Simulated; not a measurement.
# ReP3: one candidate of a structure search, part 2 of 3

Aim: relax a trial structure of ReP3 and see where it ends.

DFT PBE, scalar-relativistic, plane waves, PAW. The steps go on from the part before.

**3. A loose first relaxation**

The input, input.yaml:

```yaml
crystal:
  lattice:
    - [3.63515284, 0.0, 0.0]
    - [-1.81757642, 3.1481347, 0.0]
    - [0.0, 0.0, 6.90095006]
  atoms:
    - { symbol: Re, position: [0.0, 0.0, 0.5] }
    - { symbol: P, position: [0.5, 0.0, 0.5] }
    - { symbol: P, position: [0.0, 0.5, 0.5] }
    - { symbol: P, position: [0.5, 0.5, 0.5] }
basis:
  ecutwfc: 420
kpoints:
  mp_grid: { grid: [6, 6, 4] }
hamiltonian:
  xc: pbe
scf:
  occupations: { method: gaussian, width: 0.1 }
  lower_state_search: "off"
output:
  forces: true
  stress: true
  eigenvalues: true
relax:
  adjacent_minimum: "off"
  f_tol: 0.04
  max_steps: 70
  cell: { stress_tol: 0.4 }
```

The run is started by

```bash
$ dft run input.yaml --threads 1 --pin off --max-ram 2560MiB --backend cpu --events-out ev --progress --plain --runs-dir out
```

Log:

```text
Warning: RAYON_NUM_THREADS=1 ignored (pool sized by the plan → 1); use --threads N
Engine: dft, aarch64-unknown-linux-gnu
Pseudopotentials: kind: paw
Pseudopotential: Re, paw, valence charge 15, recommended cutoff 420 eV (normal), Re.paw
Pseudopotential: P, paw, valence charge 5, recommended cutoff 420 eV (normal), P.paw
Functional definition: PBE
  parameter kappa = 0.804
  parameter beta = 0.06672455060314922
  exchange = pbe_x(kappa = kappa, mu = beta*pi^2/3)
  correlation = pbe_c(beta = beta)
Crystal: 4 atoms, lattice volume = 78.974 Å³
Basis set: ecut = 420 eV, 1499 PW (Γ), exchange–correlation on 50×50×96 points (8 copies of the dense FFT grid, shifted against one another)
Bands: 19, of which v1, the nominal top of the filled ones, is band 15 counted from 1 (14 counted from 0)
Symmetry: 24 space group operations
Space group: P6/mmm (ITA 191), of the structure as read, at distance tolerance 4.3e-5 Å
k-points: 21 of 144
Non-local potential: Re, projectors of the file, l = 0: 3, l = 1: 2, l = 2: 2, l = 3: 1
Non-local potential: P, projectors of the file, l = 0: 2, l = 1: 2, l = 2: 2
PAW form: soft (Blöchl's): semilocal exchange-correlation on the pseudo side does not see the compensation charge
PAW one-centre angular grid: Re, 590 points (default); XC on 64 Gauss nodes
PAW one-centre angular grid: P, 110 points (default); XC on 64 Gauss nodes
Initial density: superposition of atomic densities (neutral atoms: chi_scale 0, normalization atom), corrected by the library's trained network
Initial wavefunctions: pseudopotential atomic-orbital guess
Functional: x = pbe(κ = 0.804, μ = 0.2195149727645171), c = pbe(β = 0.06672455060314922)
SCF iter   1: F=—  HF=-13095.604352 eV  |F-HF|=—  |Δ(HF+E_count)|=         —  Δρ=3.51e-2  dr2=1.29e0  ethr=1.77e-3  ⟨swp⟩=9.5  Hψ=3136  notcnv=0
preconditioner: auto → LDOS  [metal: Δε(μ)=0.030 eV  Ē_g=12.222 eV  σ=0.100 eV  W_gap=0.17  n_scr=22 (ndim 8)  ℏωp=19.6 eV  f_vac=0.423  D(μ)=7.08/eV (n_scr^D=86)  β→1.0]
SCF iter   2: F=—  HF=-13095.399356 eV  |F-HF|=—  |Δ(HF+E_count)|=   2.05e-1  Δρ=2.22e-2  dr2=5.21e-1  ethr=1.77e-3  ⟨swp⟩=3.7  Hψ=1013  notcnv=0
SCF iter   3: F=—  HF=-13095.335082 eV  |F-HF|=—  |Δ(HF+E_count)|=   6.43e-2  Δρ=1.28e-2  dr2=1.88e-1  ethr=1.74e-3  ⟨swp⟩=2.0  Hψ=488  notcnv=0
SCF iter   4: F=—  HF=-13095.288465 eV  |F-HF|=—  |Δ(HF+E_count)|=   4.66e-2  Δρ=5.62e-3  dr2=2.74e-2  ethr=6.26e-4  ⟨swp⟩=3.0  Hψ=805  notcnv=0
SCF iter   5: F=—  HF=-13095.282702 eV  |F-HF|=—  |Δ(HF+E_count)|=   5.76e-3  Δρ=1.65e-3  dr2=1.63e-3  ethr=9.13e-5  ⟨swp⟩=2.4  Hψ=760  notcnv=0
SCF iter   6: F=—  HF=-13095.282431 eV  |F-HF|=—  |Δ(HF+E_count)|=   2.71e-4  Δρ=6.43e-4  dr2=1.57e-4  ethr=5.43e-6  ⟨swp⟩=2.6  Hψ=834  notcnv=0
SCF iter   7: F=—  HF=-13095.282638 eV  |F-HF|=—  |Δ(HF+E_count)|=   2.07e-4  Δρ=1.39e-4  dr2=5.01e-6  ethr=5.25e-7  ⟨swp⟩=3.0  Hψ=713  notcnv=0
SCF iter   8: F=—  HF=-13095.282644 eV  |F-HF|=—  |Δ(HF+E_count)|=   5.94e-6  Δρ=2.98e-5  dr2=1.92e-7  ethr=1.67e-8  ⟨swp⟩=2.6  Hψ=759  notcnv=0
SCF iter   9: F=-13095.282645 eV  HF=-13095.282645 eV  |F-HF|=1.76e-8  |Δ(HF+E_count)|=   7.55e-7  Δρ=5.54e-6  dr2=8.12e-9  ethr=3.33e-10  ⟨swp⟩=10.6  Hψ=2444  notcnv=0
SCF 1 converged in 9 iterations: F = -13095.282645 eV  dr2 = 8.12e-9
relax step   1: F+E_penalty+E_count = -13095.28264467 eV  Δ(F+E_penalty+E_count) = +0.000e0 eV  max|allowed force component| = 8.576e-29 eV/Å  Δτ_max = 0.0000 Å  P = +221.456 GPa  Ω = 78.974 Å³  (9 SCF iters, dr2 threshold 1.00e-7 eV, accepted)
Crystal: 4 atoms, lattice volume = 86.861 Å³
Basis set: ecut = 420 eV, 1691 PW (Γ), exchange–correlation on 50×50×96 points (8 copies of the dense FFT grid, shifted against one another)
Initial density: handed on by an earlier stage of this run
Initial wavefunctions: those handed on with the density
iter 1 solved again at ethr=2.23e-3 eV; its pass at ethr=3.10e-3 eV (dr2=6.69e-1 eV) is discarded
SCF iter   1: F=—  HF=-13108.862230 eV  |F-HF|=—  |Δ(HF+E_count)|=         —  Δρ=1.85e-2  dr2=6.72e-1  ethr=2.23e-3  ⟨swp⟩=1.0  Hψ=3028  notcnv=0
preconditioner: auto → LDOS  [metal: Δε(μ)=0.021 eV  Ē_g=11.149 eV  σ=0.100 eV  W_gap=0.12  n_scr=22 (ndim 8)  ℏωp=18.7 eV  f_vac=0.423  D(μ)=6.98/eV (n_scr^D=86)  β→1.0]
SCF iter   2: F=—  HF=-13108.634573 eV  |F-HF|=—  |Δ(HF+E_count)|=   2.28e-1  Δρ=9.59e-3  dr2=7.79e-2  ethr=2.23e-3  ⟨swp⟩=2.9  Hψ=755  notcnv=0
SCF iter   3: F=—  HF=-13108.634745 eV  |F-HF|=—  |Δ(HF+E_count)|=   1.72e-4  Δρ=2.66e-3  dr2=8.27e-3  ethr=2.60e-4  ⟨swp⟩=3.3  Hψ=928  notcnv=0
SCF iter   4: F=—  HF=-13108.632862 eV  |F-HF|=—  |Δ(HF+E_count)|=   1.88e-3  Δρ=3.56e-4  dr2=7.97e-5  ethr=2.76e-5  ⟨swp⟩=2.3  Hψ=680  notcnv=0
SCF iter   5: F=—  HF=-13108.632865 eV  |F-HF|=—  |Δ(HF+E_count)|=   3.15e-6  Δρ=6.71e-5  dr2=3.39e-6  ethr=2.66e-7  ⟨swp⟩=3.2  Hψ=856  notcnv=0
iter 6 did not close the SCF: its close was put off until two iterations running show no level that it waits for move by more than its bar (scf_convergence_deferred on its scf_iter line)
SCF iter   6: F=-13108.632866 eV  HF=-13108.632866 eV  |F-HF|=3.43e-8  |Δ(HF+E_count)|=   1.72e-6  Δρ=1.10e-5  dr2=1.07e-7  ethr=1.33e-9  ⟨swp⟩=10.3  Hψ=2494  notcnv=0
SCF iter   7: F=-13108.632866 eV  HF=-13108.632866 eV  |F-HF|=5.00e-10  |Δ(HF+E_count)|=  3.42e-10  Δρ=1.43e-6  dr2=1.51e-9  ethr=3.55e-10  ⟨swp⟩=3.0  Hψ=1669  notcnv=0
SCF 2 converged in 7 iterations: F = -13108.632866 eV  dr2 = 1.51e-9
relax step   2: F+E_penalty+E_count = -13108.63286649 eV  Δ(F+E_penalty+E_count) = -1.335e1 eV  max|allowed force component| = 1.841e-30 eV/Å  Δτ_max = 0.0000 Å  P = +144.916 GPa  Ω = 86.861 Å³  energy of the carried Pulay correction = -3.958e-3 eV  (7 SCF iters, dr2 threshold 4.00e-7 eV, accepted)
Crystal: 4 atoms, lattice volume = 95.120 Å³
Basis set: ecut = 420 eV, 1907 PW (Γ), exchange–correlation on 50×50×96 points (8 copies of the dense FFT grid, shifted against one another)
iter 1 solved again at ethr=1.92e-3 eV; its pass at ethr=3.10e-3 eV (dr2=5.77e-1 eV) is discarded
SCF iter   1: F=—  HF=-13117.824210 eV  |F-HF|=—  |Δ(HF+E_count)|=         —  Δρ=1.71e-2  dr2=5.83e-1  ethr=1.92e-3  ⟨swp⟩=1.0  Hψ=2920  notcnv=0
preconditioner: auto → LDOS  [insulator: Δε(μ)=0.246 eV  Ē_g=10.287 eV  σ=0.100 eV  W_gap=0.92  n_scr=22 (ndim 8)  ℏωp=17.9 eV  f_vac=0.416  D(μ)=0.74/eV (n_scr^D=2)  ε∞_Penn≈4.0  β→1.0]
SCF iter   2: F=—  HF=-13117.665000 eV  |F-HF|=—  |Δ(HF+E_count)|=   1.59e-1  Δρ=1.02e-2  dr2=2.07e-1  ethr=1.92e-3  ⟨swp⟩=4.5  Hψ=1258  notcnv=0
SCF iter   3: F=—  HF=-13117.585739 eV  |F-HF|=—  |Δ(HF+E_count)|=   7.93e-2  Δρ=7.65e-4  dr2=6.76e-4  ethr=6.89e-4  ⟨swp⟩=3.1  Hψ=867  notcnv=0
SCF iter   4: F=—  HF=-13117.585908 eV  |F-HF|=—  |Δ(HF+E_count)|=   1.69e-4  Δρ=2.32e-4  dr2=5.93e-5  ethr=2.25e-6  ⟨swp⟩=3.2  Hψ=938  notcnv=0
SCF iter   5: F=—  HF=-13117.585911 eV  |F-HF|=—  |Δ(HF+E_count)|=   2.60e-6  Δρ=4.45e-5  dr2=2.13e-6  ethr=1.98e-7  ⟨swp⟩=2.0  Hψ=632  notcnv=0
SCF iter   6: F=-13117.585912 eV  HF=-13117.585912 eV  |F-HF|=1.51e-7  |Δ(HF+E_count)|=   7.96e-7  Δρ=1.37e-5  dr2=2.28e-7  ethr=1.33e-9  ⟨swp⟩=10.0  Hψ=2506  notcnv=0
SCF 3 converged in 6 iterations: F = -13117.585912 eV  dr2 = 2.28e-7
relax step   3: F+E_penalty+E_count = -13117.58591155 eV  Δ(F+E_penalty+E_count) = -8.953e0 eV  max|allowed force component| = 3.287e-30 eV/Å  Δτ_max = 0.0000 Å  P = +90.718 GPa  Ω = 95.120 Å³  energy of the carried Pulay correction = -7.684e-3 eV  (6 SCF iters, dr2 threshold 4.00e-7 eV, accepted)
[... from here on, the SCF cycles and remarks between the steps are left out ...]
relax step   4: F+E_penalty+E_count = -13123.45099007 eV  Δ(F+E_penalty+E_count) = -5.865e0 eV  max|allowed force component| = 1.446e-29 eV/Å  Δτ_max = 0.0000 Å  P = +56.715 GPa  Ω = 103.741 Å³  energy of the carried Pulay correction = -1.118e-2 eV  (7 SCF iters, dr2 threshold 4.00e-7 eV, accepted)
relax step   5: F+E_penalty+E_count = -13127.19473281 eV  Δ(F+E_penalty+E_count) = -3.744e0 eV  max|allowed force component| = 1.623e-31 eV/Å  Δτ_max = 0.0000 Å  P = +31.959 GPa  Ω = 110.882 Å³  energy of the carried Pulay correction = -1.357e-2 eV  (6 SCF iters, dr2 threshold 4.00e-7 eV, accepted)
relax step   6: F+E_penalty+E_count = -13129.17213610 eV  Δ(F+E_penalty+E_count) = -1.977e0 eV  max|allowed force component| = 1.257e-30 eV/Å  Δτ_max = 0.0000 Å  P = +15.363 GPa  Ω = 119.656 Å³  energy of the carried Pulay correction = -1.646e-2 eV  (7 SCF iters, dr2 threshold 4.00e-7 eV, accepted)
relax step   7: F+E_penalty+E_count = -13130.04701586 eV  Δ(F+E_penalty+E_count) = -8.749e-1 eV  max|allowed force component| = 2.761e-30 eV/Å  Δτ_max = 0.0000 Å  P = +3.428 GPa  Ω = 125.134 Å³  energy of the carried Pulay correction = -1.774e-2 eV  (6 SCF iters, dr2 threshold 4.00e-7 eV, accepted)
relax step   8: F+E_penalty+E_count = -13130.13539868 eV  Δ(F+E_penalty+E_count) = -8.838e-2 eV  max|allowed force component| = 5.259e-31 eV/Å  Δτ_max = 0.0000 Å  P = -0.397 GPa  Ω = 121.706 Å³  energy of the carried Pulay correction = -1.601e-2 eV  (6 SCF iters, dr2 threshold 4.00e-7 eV, accepted)
relax step   9: F+E_penalty+E_count = -13130.16903695 eV  Δ(F+E_penalty+E_count) = -3.364e-2 eV  max|allowed force component| = 3.123e-31 eV/Å  Δτ_max = 0.0000 Å  P = -0.285 GPa  Ω = 115.022 Å³  energy of the carried Pulay correction = -1.318e-2 eV  (6 SCF iters, dr2 threshold 4.00e-7 eV, accepted)
relax step  10: F+E_penalty+E_count = -13130.19683431 eV  Δ(F+E_penalty+E_count) = -2.780e-2 eV  max|allowed force component| = 1.841e-30 eV/Å  Δτ_max = 0.0000 Å  P = -0.194 GPa  Ω = 108.404 Å³  energy of the carried Pulay correction = -1.023e-2 eV  (6 SCF iters, dr2 threshold 4.00e-7 eV, accepted)
relax step  11: F+E_penalty+E_count = -13130.21945200 eV  Δ(F+E_penalty+E_count) = -2.262e-2 eV  max|allowed force component| = 2.835e-31 eV/Å  Δτ_max = 0.0000 Å  P = -0.139 GPa  Ω = 101.881 Å³  energy of the carried Pulay correction = -7.153e-3 eV  (6 SCF iters, dr2 threshold 4.00e-7 eV, accepted)
relax step  12: F+E_penalty+E_count = -13130.23766931 eV  Δ(F+E_penalty+E_count) = -1.822e-2 eV  max|allowed force component| = 4.766e-31 eV/Å  Δτ_max = 0.0000 Å  P = -0.084 GPa  Ω = 95.351 Å³  energy of the carried Pulay correction = -3.888e-3 eV  (6 SCF iters, dr2 threshold 4.00e-7 eV, accepted)
relax step  13: F+E_penalty+E_count = -13130.26426617 eV  Δ(F+E_penalty+E_count) = -2.660e-2 eV  max|allowed force component| = 7.724e-31 eV/Å  Δτ_max = 0.0000 Å  P = -0.152 GPa  Ω = 88.830 Å³  energy of the carried Pulay correction = -4.132e-4 eV  (8 SCF iters, accepted)
relax step  14: F+E_penalty+E_count = -13130.33975265 eV  Δ(F+E_penalty+E_count) = -7.549e-2 eV  max|allowed force component| = 3.616e-31 eV/Å  Δτ_max = 0.0000 Å  P = -0.299 GPa  Ω = 82.333 Å³  energy of the carried Pulay correction = +3.291e-3 eV  (7 SCF iters, dr2 threshold 4.00e-7 eV, accepted)
relax step  15: F+E_penalty+E_count = -13130.48489450 eV  Δ(F+E_penalty+E_count) = -1.451e-1 eV  max|allowed force component| = 1.236e-29 eV/Å  Δτ_max = 0.0000 Å  P = -0.583 GPa  Ω = 75.894 Å³  energy of the carried Pulay correction = +7.238e-3 eV  (6 SCF iters, dr2 threshold 4.00e-7 eV, accepted)
relax step  16: F+E_penalty+E_count = -13130.70233828 eV  Δ(F+E_penalty+E_count) = -2.174e-1 eV  max|allowed force component| = 7.889e-31 eV/Å  Δτ_max = 0.0000 Å  P = -0.851 GPa  Ω = 69.441 Å³  energy of the carried Pulay correction = +1.150e-2 eV  (6 SCF iters, dr2 threshold 4.00e-7 eV, accepted)
relax step  17: F+E_penalty+E_count = -13131.05609830 eV  Δ(F+E_penalty+E_count) = -3.538e-1 eV  max|allowed force component| = 8.094e-31 eV/Å  Δτ_max = 0.0000 Å  P = -0.529 GPa  Ω = 63.026 Å³  energy of the carried Pulay correction = +1.610e-2 eV  (6 SCF iters, dr2 threshold 4.00e-7 eV, accepted)
relax step  18: F+E_penalty+E_count = -13131.33704091 eV  Δ(F+E_penalty+E_count) = -2.809e-1 eV  max|allowed force component| = 1.446e-30 eV/Å  Δτ_max = 0.0000 Å  P = +4.731 GPa  Ω = 56.588 Å³  energy of the carried Pulay correction = +2.111e-2 eV  (6 SCF iters, dr2 threshold 4.00e-7 eV, accepted)
relax step  19: F+E_penalty+E_count = -13131.66461977 eV  Δ(F+E_penalty+E_count) = -3.276e-1 eV  max|allowed force component| = 8.875e-31 eV/Å  Δτ_max = 0.0000 Å  P = +16.021 GPa  Ω = 50.814 Å³  energy of the carried Pulay correction = +2.612e-2 eV  (6 SCF iters, dr2 threshold 4.00e-7 eV, accepted)
relax step  20: F+E_penalty+E_count = -13131.52657766 eV  Δ(F+E_penalty+E_count) = +1.380e-1 eV  max|allowed force component| = 4.602e-31 eV/Å  Δτ_max = 0.0000 Å  P = -18.632 GPa  Ω = 58.760 Å³  energy of the carried Pulay correction = +2.015e-2 eV  (6 SCF iters, dr2 threshold 4.00e-7 eV, rejected (line search))
relax step  21: F+E_penalty+E_count = -13131.65888781 eV  Δ(F+E_penalty+E_count) = +5.732e-3 eV  max|allowed force component| = 5.003e-29 eV/Å  Δτ_max = 0.0000 Å  P = +4.737 GPa  Ω = 54.285 Å³  energy of the carried Pulay correction = +2.316e-2 eV  (6 SCF iters, rejected (line search))
relax step  22: F+E_penalty+E_count = -13131.80608832 eV  Δ(F+E_penalty+E_count) = -1.415e-1 eV  max|allowed force component| = 7.231e-30 eV/Å  Δτ_max = 0.0000 Å  P = +4.323 GPa  Ω = 53.311 Å³  energy of the carried Pulay correction = +2.410e-2 eV  (6 SCF iters, accepted)
relax step  23: F+E_penalty+E_count = -13131.81638853 eV  Δ(F+E_penalty+E_count) = -1.030e-2 eV  max|allowed force component| = 1.578e-30 eV/Å  Δτ_max = 0.0000 Å  P = -1.295 GPa  Ω = 54.150 Å³  energy of the carried Pulay correction = +2.354e-2 eV  (6 SCF iters, dr2 threshold 4.00e-7 eV, accepted)
relax step  24: F+E_penalty+E_count = -13131.81924815 eV  Δ(F+E_penalty+E_count) = -2.860e-3 eV  max|allowed force component| = 2.104e-30 eV/Å  Δτ_max = 0.0000 Å  P = -0.003 GPa  Ω = 53.999 Å³  energy of the carried Pulay correction = +2.362e-2 eV  (6 SCF iters, dr2 threshold 4.00e-7 eV, accepted)
relax step  25: F+E_penalty+E_count = -13132.84872827 eV  Δ(F+E_penalty+E_count) = -1.029e0 eV  max|allowed force component| = 1.052e-29 eV/Å  Δτ_max = 0.0000 Å  P = +15.203 GPa  Ω = 53.999 Å³  stress off target by 2.27e1 GPa  SCF on the basis re-selected at this cell (its energy is not comparable with the rows above)  (6 SCF iters)
relax step  26: F+E_penalty+E_count = -13133.08246267 eV  Δ(F+E_penalty+E_count) = -2.337e-1 eV  max|allowed force component| = 6.442e-30 eV/Å  Δτ_max = 0.0000 Å  P = +3.645 GPa  Ω = 56.887 Å³  energy of the carried Pulay correction = -1.199e-3 eV  (6 SCF iters, dr2 threshold 4.00e-7 eV, accepted)
relax step  27: F+E_penalty+E_count = -13133.09711376 eV  Δ(F+E_penalty+E_count) = -1.465e-2 eV  max|allowed force component| = 7.437e-31 eV/Å  Δτ_max = 0.0000 Å  P = -1.536 GPa  Ω = 58.556 Å³  energy of the carried Pulay correction = -1.861e-3 eV  (6 SCF iters, dr2 threshold 4.00e-7 eV, accepted)
relax step  28: F+E_penalty+E_count = -13133.10100678 eV  Δ(F+E_penalty+E_count) = -3.893e-3 eV  max|allowed force component| = 1.420e-29 eV/Å  Δτ_max = 0.0000 Å  P = -0.080 GPa  Ω = 58.053 Å³  energy of the carried Pulay correction = -1.663e-3 eV  (6 SCF iters, dr2 threshold 4.00e-7 eV, accepted)
iter 1 solved again at ethr=5.22e-8 eV; its pass at ethr=3.10e-3 eV (dr2=1.57e-5 eV) is discarded
SCF iter   1: F=—  HF=-13133.103202 eV  |F-HF|=—  |Δ(HF+E_count)|=         —  Δρ=1.59e-4  dr2=1.87e-6  ethr=5.22e-8  ⟨swp⟩=3.0  Hψ=3140  notcnv=0
preconditioner: auto → none  [insulator: Δε(μ)=0.163 eV  Ē_g=7.551 eV  σ=0.100 eV  W_gap=0.75  n_scr=8 (ndim 8)  ℏωp=22.9 eV  f_vac=0.000  D(μ)=1.73/eV (n_scr^D=6)  ε∞_Penn≈10.2]
SCF iter   2: F=—  HF=-13133.103216 eV  |F-HF|=—  |Δ(HF+E_count)|=   1.35e-5  Δρ=7.61e-5  dr2=3.67e-7  ethr=6.24e-9  ⟨swp⟩=3.0  Hψ=694  notcnv=0
SCF iter   3: F=—  HF=-13133.103217 eV  |F-HF|=—  |Δ(HF+E_count)|=   1.10e-6  Δρ=6.98e-6  dr2=7.91e-9  ethr=1.22e-9  ⟨swp⟩=2.1  Hψ=700  notcnv=0
iter 4 did not close the SCF: its close was put off for the readings that it lacked (scf_convergence_deferred on its scf_iter line)
SCF iter   4: F=-13133.103217 eV  HF=-13133.103217 eV  |F-HF|=3.82e-10  |Δ(HF+E_count)|=   1.26e-8  Δρ=1.41e-6  dr2=2.53e-10  ethr=2.64e-11  ⟨swp⟩=2.6  Hψ=676  notcnv=0
iter 5 did not close the SCF: its close was put off for the readings that it lacked (scf_convergence_deferred on its scf_iter line)
SCF iter   5: F=-13133.103217 eV  HF=-13133.103217 eV  |F-HF|=1.82e-12  |Δ(HF+E_count)|=  4.07e-10  Δρ=1.21e-7  dr2=4.45e-12  ethr=1.00e-12  ⟨swp⟩=2.1  Hψ=691  notcnv=0
SCF iter   6: F=-13133.103217 eV  HF=-13133.103217 eV  |F-HF|=1.82e-12  |Δ(HF+E_count)|=    0.00e0  Δρ=1.98e-8  dr2=1.72e-13  ethr=1.00e-12  ⟨swp⟩=1.3  Hψ=889  notcnv=0
SCF 29 converged in 6 iterations: F = -13133.103217 eV  dr2 = 1.72e-13
relax step  29: F+E_penalty+E_count = -13133.10321673 eV  Δ(F+E_penalty+E_count) = -2.210e-3 eV  max|allowed force component| = 1.463e-29 eV/Å  Δτ_max = 0.0000 Å  P = -0.036 GPa  Ω = 58.053 Å³  stress off target by 6.84e-2 GPa  SCF on the basis re-selected at this cell (its energy is not comparable with the rows above)  (6 SCF iters)
basis re-selected at this cell: Δ(F+E_penalty+E_count) = -2.210e-3 eV, ΔP = +0.044 GPa vs the last step (what re-selecting the basis moved, of the pressure what is left beyond the Pulay correction that the steps carried, after the strain that the cell walked since its last selection, with what the two solves' SCF thresholds leave and, on support functions, any second-order correction that the steps lacked; it is no measure of the basis error at this ecutwfc). This SCF's stress stands 6.84e-2 GPa from its target on what of the cell is left free (relax.cell.stress_tol is 4.00e-1 GPa) and its largest allowed force component is 1.46e-29 eV/Å (relax.f_tol is 4.00e-2 eV/Å): within both
SCF converged after 6 iterations
Free energy (F): -13133.103217 eV
Harris-Foulkes:  -13133.103217 eV  (|F-HF|=1.82e-12)
Internal energy: -13133.094581 eV  (E = F + TS)
E sigma→0 (E₀):  -13133.098899 eV
Entropy (-TS):   -0.008636 eV (-2.159 meV/atom)
Fermi energy:    14.532403 eV
--- Per-component energies (eV) ---
  E_band       = -100.712744
  E_kinetic    = 754.804555
  E_local      = -1519.839713  (includes V_loc(G=0)·N_el)
  E_nonlocal   = 150.485051
  E_hartree    = 584.057942
  E_xc         = -589.332845
  E_vxc        = -488.076621  (∫ρ·V_xc dr)
  E_paw        = -10367.116754  (= ΣΔE_a)
  E_vpaw       = -166.201824  (= ΣTr[D̂ρ^β])
  E_aug_tail   = -0.000065  (compensation charges beyond the density's cutoff)
  E_ewald      = -2146.152753
  E_smearing   = -0.008636  (= −TS)
  E_closure    = -0.000000  (closes the sum)
  Σ components = -13133.103217   (vs F -13133.103217, Δ=0.00e0)
--- Forces (eV/Å), atoms counted from 1 ---
  atom   1  Re     0.00000000    -0.00000000     0.00000000
  atom   2  P      0.00000000     0.00000000    -0.00000000
  atom   3  P      0.00000000     0.00000000     0.00000000
  atom   4  P      0.00000000     0.00000000     0.00000000
  max |Σ_I F_I| component: 2.56e-29 eV/Å
--- Stress (GPa, compression-positive) ---
       -0.068410      -0.000000       0.000000
        0.000000      -0.068410      -0.000000
        0.000000      -0.000000       0.029139
  P = ⅓ Tr σ = -0.0359 GPa (-0.359 kbar)
--- Band table (eV; the first three rows and the last of 21) ---
  k-point 0: bands = ["-65.4282", "-27.4950", "-27.4950", "-26.5653", "-1.4088", "3.6125", "3.6125", "6.0584", "8.2345", "8.2345", "9.7715", "13.2627", "13.9629", "13.9629", "16.3038", "16.3038", "16.9466", "18.1241", "19.5480"]
  k-point 1: bands = ["-65.3846", "-27.4305", "-27.4305", "-27.1593", "-0.2119", "4.7914", "4.7914", "7.0738", "9.0190", "9.0190", "10.7387", "13.5784", "13.5784", "13.7569", "13.7569", "13.7797", "14.3600", "16.5413", "16.5413"]
  k-point 2: bands = ["-65.3407", "-27.7162", "-27.3650", "-27.3650", "1.9478", "6.5804", "7.0493", "7.0493", "8.6526", "10.6312", "10.6312", "10.6940", "10.6940", "11.0455", "11.0455", "15.1441", "15.7016", "15.7016", "15.8844"]
  k-point 20: bands = ["-65.3407", "-27.7162", "-27.3661", "-27.3661", "3.9436", "3.9436", "5.9821", "7.4660", "7.4660", "10.1538", "10.5188", "10.5188", "12.4642", "12.5914", "12.5914", "14.7167", "14.7167", "16.7609", "17.3309"]
--- Relaxed structure (27 steps of the walk, 25 accepted, 2 SCFs on fresh bases) ---
  F+E_penalty+E_count = -13133.10321673 eV   max|allowed force component| = 1.463e-29 eV/Å   (the final SCF, on the basis selected at the relaxed cell)
  cell:  # Å, volume = 58.0528 Å³
    - [5.103443217060737, -5.167381854204687e-34, 0.0]
    - [-2.5517216085303684, 4.41971147274598, 0.0]
    - [0.0, 0.0, 2.5737469045923405]
  atoms:
    - { symbol: Re, position: [-5.532488470318876e-36, -1.3852966011510728e-35, 0.5000000000000001] }
    - { symbol: P, position: [0.5, 1.249201932476599e-35, 0.5000000000000001] }
    - { symbol: P, position: [0.0, 0.5, 0.5000000000000001] }
    - { symbol: P, position: [0.5, 0.5, 0.5000000000000001] }
```

Run time: 66 s. Hardware: 1 thread of Arm Neoverse V1, shared host; peak memory 0.34 GiB.

Step by step:

```csv
step,E - E(step 1) (eV/cell),largest force component (eV/Å),pressure (GPa),volume (Å³)
1,0.0000,0.0000,221.46,78.97
2,-13.3502,0.0000,144.92,86.86
3,-22.3033,0.0000,90.72,95.12
4,-28.1683,0.0000,56.72,103.74
5,-31.9121,0.0000,31.96,110.88
6,-33.8895,0.0000,15.36,119.66
7,-34.7644,0.0000,3.43,125.13
8,-34.8528,0.0000,-0.40,121.71
9,-34.8864,0.0000,-0.28,115.02
10,-34.9142,0.0000,-0.19,108.40
11,-34.9368,0.0000,-0.14,101.88
12,-34.9550,0.0000,-0.08,95.35
13,-34.9816,0.0000,-0.15,88.83
14,-35.0571,0.0000,-0.30,82.33
15,-35.2022,0.0000,-0.58,75.89
16,-35.4197,0.0000,-0.85,69.44
17,-35.7735,0.0000,-0.53,63.03
18,-36.0544,0.0000,4.73,56.59
19,-36.3820,0.0000,16.02,50.81
20,-36.2439,0.0000,-18.63,58.76
21,-36.3762,0.0000,4.74,54.28
22,-36.5234,0.0000,4.32,53.31
23,-36.5337,0.0000,-1.30,54.15
24,-36.5366,0.0000,0.00,54.00
25,-37.5661,0.0000,15.20,54.00
26,-37.7998,0.0000,3.64,56.89
27,-37.8145,0.0000,-1.54,58.56
28,-37.8184,0.0000,-0.08,58.05
29,-37.8206,0.0000,-0.04,58.05
```

Step 1 is the start. Steps 25, 29 each repeat the geometry before them on a plane-wave basis chosen anew, so the energy can jump there without any move. Steps 20, 21 were tried and not accepted.

|  | before | after | change |
| --- | --- | --- | --- |
| a (Å) | 3.635 | 5.103 | +40.4 % |
| b (Å) | 3.635 | 5.103 | +40.4 % |
| c (Å) | 6.901 | 2.574 | -62.7 % |
| volume (Å³/atom) | 19.74 | 14.51 | -26.5 % |
| shortest distance (Å) | 1.818 | 2.552 | +40.4 % |
| space group (0.01 Å) | P6/mmm | P6/mmm | same |

The run keeps the 24 symmetry operations of the start, so it could not have lowered the symmetry.

(Part 2 of 3 ends here.)
